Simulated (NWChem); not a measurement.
# One shape, several levels: ZnAlH2OF (SMILES [OH][AlH][Zn][F])

Aim: a comparison of 4 runs (HF/3-21G, B3LYP/6-31G*, B2PLYP/3-21G) of ZnAlH2OF. 

The calculation is run with NWChem 7.3.0.

1 further run of the same task is left out (it didn't finish).

### Step 1. The structure to begin with

The species is ZnAlH2OF (6 atoms), meant as a singlet with charge 0. SMILES: `[OH][AlH][Zn][F]`. The shape comes from GFN2-xTB, which is rough for such elements, and wasn't checked as a minimum. This is one conformer, not always the lowest.

Bond lengths: O1–Al2 1.632 Å, Al2–Zn3 2.430 Å, Zn3–F4 1.762 Å, O1–H5 0.950 Å, Al2–H6 1.546 Å. Angles: O1–Al2–Zn3 119.7°, Al2–Zn3–F4 124.9°, O1–Al2–H6 123.9°, Zn3–Al2–H6 116.3°, Al2–O1–H5 177.6°.

### Step 2. Energy and gradient at HF/3-21G (run 1)

job.xyz

```xyz
6

O     -1.143250     1.380750    -0.410980
Al     0.090120     0.489090     0.179600
Zn     0.139390    -1.908190    -0.212450
F      1.479350    -2.972520     0.208380
H     -1.844030     1.931990    -0.737510
H      1.278420     1.078880     0.972950
```

job.nw

```
start job
memory stack 880 mb heap 220 mb global 1100 mb
geometry units angstroms noautosym nocenter noautoz
   load job.xyz
end
basis "ao basis" spherical bse
   * library 3-21G
end
scf
   thresh 1e-08
   maxiter 80
   noprint "final vectors analysis"
end
task scf gradient
```

Run with:

```bash
$ nwchem job.nw > job.out
```

The log of the run:

```text
[...]
  functions       =    62
[...]
  wavefunction    = RHF
[...]
         Total SCF energy =  -2184.156474499974
      One-electron energy =  -3621.042553349540
      Two-electron energy =   1153.715859359550
 Nuclear repulsion energy =    283.170219490016
        Time for solution =      2.4s
[...]
                         RHF ENERGY GRADIENTS
    atom               coordinates                        gradient
                 x          y          z           x          y          z
   1 O      -2.160429   2.609239  -0.776640    0.015402  -0.022112   0.005591
   2 Al      0.170302   0.924246   0.339395    0.013479   0.018408   0.009568
   3 Zn      0.263409  -3.605956  -0.401472   -0.032090   0.012135  -0.013341
   4 F       2.795566  -5.617248   0.393781    0.018872   0.000661   0.008874
   5 H      -3.484711   3.650932  -1.393692   -0.004037   0.001708  -0.002061
   6 H       2.415863   2.038788   1.838609   -0.011627  -0.010801  -0.008631
[...]
```

It took 4.2 s on 1 thread of AMD EPYC 9R45 (Zen 5), shared host; peak memory 0.099 GiB.

### Step 3. Energy and gradient at B3LYP/6-31G(d) (spherical functions) (run 2)

m1.nw

```
start m1
memory total 2200 mb

geometry noautosym nocenter noautoz
   O     -1.143250     1.380750    -0.410980
   Al     0.090120     0.489090     0.179600
   Zn     0.139390    -1.908190    -0.212450
   F      1.479350    -2.972520     0.208380
   H     -1.844030     1.931990    -0.737510
   H      1.278420     1.078880     0.972950
end

basis spherical bse
   O library 6-31G*
   Al library 6-31G*
   Zn library 6-31G*
   F library 6-31G*
   H library 6-31G*
end

dft
   xc b3lyp
   mult 1
   grid xfine
   convergence energy 1e-08
   iterations 100
   mulliken
   print low
end

task dft gradient
```

Run with:

```bash
$ nwchem m1.nw > m1.out
```

The log of the run:

```text
[...]
 d= 0,ls=0.0,diis     1  -2197.6992446448 -2.48D+03  3.14D-02  1.26D+00     2.4
[...]
 d= 0,ls=0.0,diis    12  -2197.8633999904 -1.54D-10  2.17D-07  4.27D-10    20.6
         Total DFT energy =    -2197.863399990359
      One electron energy =    -3630.437084559961
           Coulomb energy =     1259.268526439603
    Exchange-Corr. energy =     -109.865061360017
 Nuclear repulsion energy =      283.170219490016
[...]
      Total Density - Mulliken Population Analysis
     ---------------------------------------------
    Atom       Charge   Shell Charges
 -----------   ------   -------------------------------------------------------
    1 O    8     8.74   2.00  0.87  2.99  0.93  1.94  0.01
    2 Al  13    12.44   2.00  2.00  5.96  0.81  1.08  0.19  0.20  0.21
    3 Zn  30    29.66   2.00  2.00  6.00  2.00  6.00  0.89  0.49  0.26  0.15  6.78  3.10  0.00
    4 F    9     9.49   2.00  0.92  3.28  1.05  2.23  0.01
    5 H    1     0.59   0.48  0.11
    6 H    1     1.09   0.50  0.59
[...]
                         DFT ENERGY GRADIENTS
    atom               coordinates                        gradient
                 x          y          z           x          y          z
   1 O      -2.160429   2.609239  -0.776640    0.018822  -0.018165   0.008289
   2 Al      0.170302   0.924246   0.339395   -0.001273   0.031565   0.003323
   3 Zn      0.263409  -3.605956  -0.401472   -0.015910  -0.011197  -0.009640
   4 F       2.795566  -5.617248   0.393781    0.006492   0.007973   0.004456
   5 H      -3.484711   3.650932  -1.393692    0.001018  -0.002462   0.000236
   6 H       2.415863   2.038788   1.838609   -0.009149  -0.007714  -0.006664
 Task  times  cpu:       30.5s     wall:       30.5s
 Total times  cpu:       30.5s     wall:       30.5s
```

It took 31 s on 1 thread of AMD EPYC 9R45 (Zen 5), shared host; peak memory 0.14 GiB.

Run 3 isn't shown in full; the table further down has it.

### Step 4. Energy and gradient at B3LYP/6-31G(d) (Cartesian functions) (run 4)

input.nw

```
start input
title "AlFH2OZn gradient"
memory stack 880 mb heap 220 mb global 1100 mb
geometry units angstroms noautosym nocenter noautoz
   O    -1.143250    1.380750   -0.410980
   Al    0.090120    0.489090    0.179600
   Zn    0.139390   -1.908190   -0.212450
   F     1.479350   -2.972520    0.208380
   H    -1.844030    1.931990   -0.737510
   H     1.278420    1.078880    0.972950
end
basis "ao basis"
   O library 6-31G*
   Al library 6-31G*
   Zn library 6-31G*
   F library 6-31G*
   H library 6-31G*
end
dft
   xc b3lyp
   mult 1
   grid fine
   convergence energy 1e-08
   iterations 100
   mulliken
end
task dft gradient
```

Run with:

```bash
$ nwchem input.nw > input.out
```

The log of the run:

```text
[...]
          Wavefunction type:  closed shell.
          No. of atoms     :     6
          No. of electrons :    62
[...]
          Charge           :     0
          Spin multiplicity:     1
[...]
          AO basis - number of functions:    92
[...]
              XC Information
              --------------
                         B3LYP Method XC Potential
                     Hartree-Fock (Exact) Exchange  0.200
                        Slater Exchange Functional  0.800 local
                    Becke 1988 Exchange Functional  0.720 non-local
              Lee-Yang-Parr Correlation Functional  0.810
                  VWN I RPA Correlation Functional  0.190 local
[...]
 d= 0,ls=0.0,diis     1  -2197.7073543633 -2.48D+03  3.08D-02  1.57D+00     2.0
[...]
 d= 0,ls=0.0,diis    11  -2197.8750474491 -4.87D-09  6.12D-07  3.59D-09    14.1
         Total DFT energy =    -2197.875047449067
      One electron energy =    -3630.524555704701
           Coulomb energy =     1259.319048621994
    Exchange-Corr. energy =     -109.839759856375
 Nuclear repulsion energy =      283.170219490016
[...]
  wavefunction    = closed shell
                         DFT ENERGY GRADIENTS
    atom               coordinates                        gradient
                 x          y          z           x          y          z
   1 O      -2.160429   2.609239  -0.776640    0.018168  -0.017618   0.008005
   2 Al      0.170302   0.924246   0.339395   -0.000742   0.033339   0.003938
   3 Zn      0.263409  -3.605956  -0.401472   -0.018261  -0.011615  -0.010787
   4 F       2.795566  -5.617248   0.393781    0.008898   0.006014   0.005217
   5 H      -3.484711   3.650932  -1.393692    0.001033  -0.002502   0.000240
   6 H       2.415863   2.038788   1.838609   -0.009095  -0.007617  -0.006613
[...]
```

Wall time 24 s (1 thread of AMD EPYC 9R45 (Zen 5), shared host); peak memory 0.13 GiB.

### Step 5. All runs side by side

```
run                               level  iteration cap  module   energy (Eh)  dipole moment (D)  largest force (eV/Å)  wall time
  1                            HF/3-21G             80     scf  -2184.156474               4.79                 1.893      4.2 s
  2  B3LYP/6-31G* (spherical functions)            100     dft  -2197.863400                  –                 1.633       31 s
  3                        B2PLYP/3-21G            100     dft  -2186.329875               4.59                     –      7.5 s
  4  B3LYP/6-31G* (Cartesian functions)            100     dft  -2197.875047               4.27                 1.727       24 s
```

### Step 6. Outcome

| quantity | value |
| --- | --- |
| run 4: total energy | -2197.87505 Eh |
| run 4: dipole moment | 4.27 D |
| run 4: HOMO energy | -6.49 eV |
| run 4: LUMO energy | -1.75 eV |
| run 4: HOMO–LUMO gap | 4.74 eV |
| run 4: largest force on an atom | 1.727 eV/Å |

What this shows: Over runs 1, 3, 4 the dipole moment (its size) runs from 4.27 D (B3LYP/6-31G*) to 4.79 D (HF/3-21G). The two ends differ in method and basis. Totals of different functionals can't be ranked against each other. All runs together took 67 s, the longest 31 s.
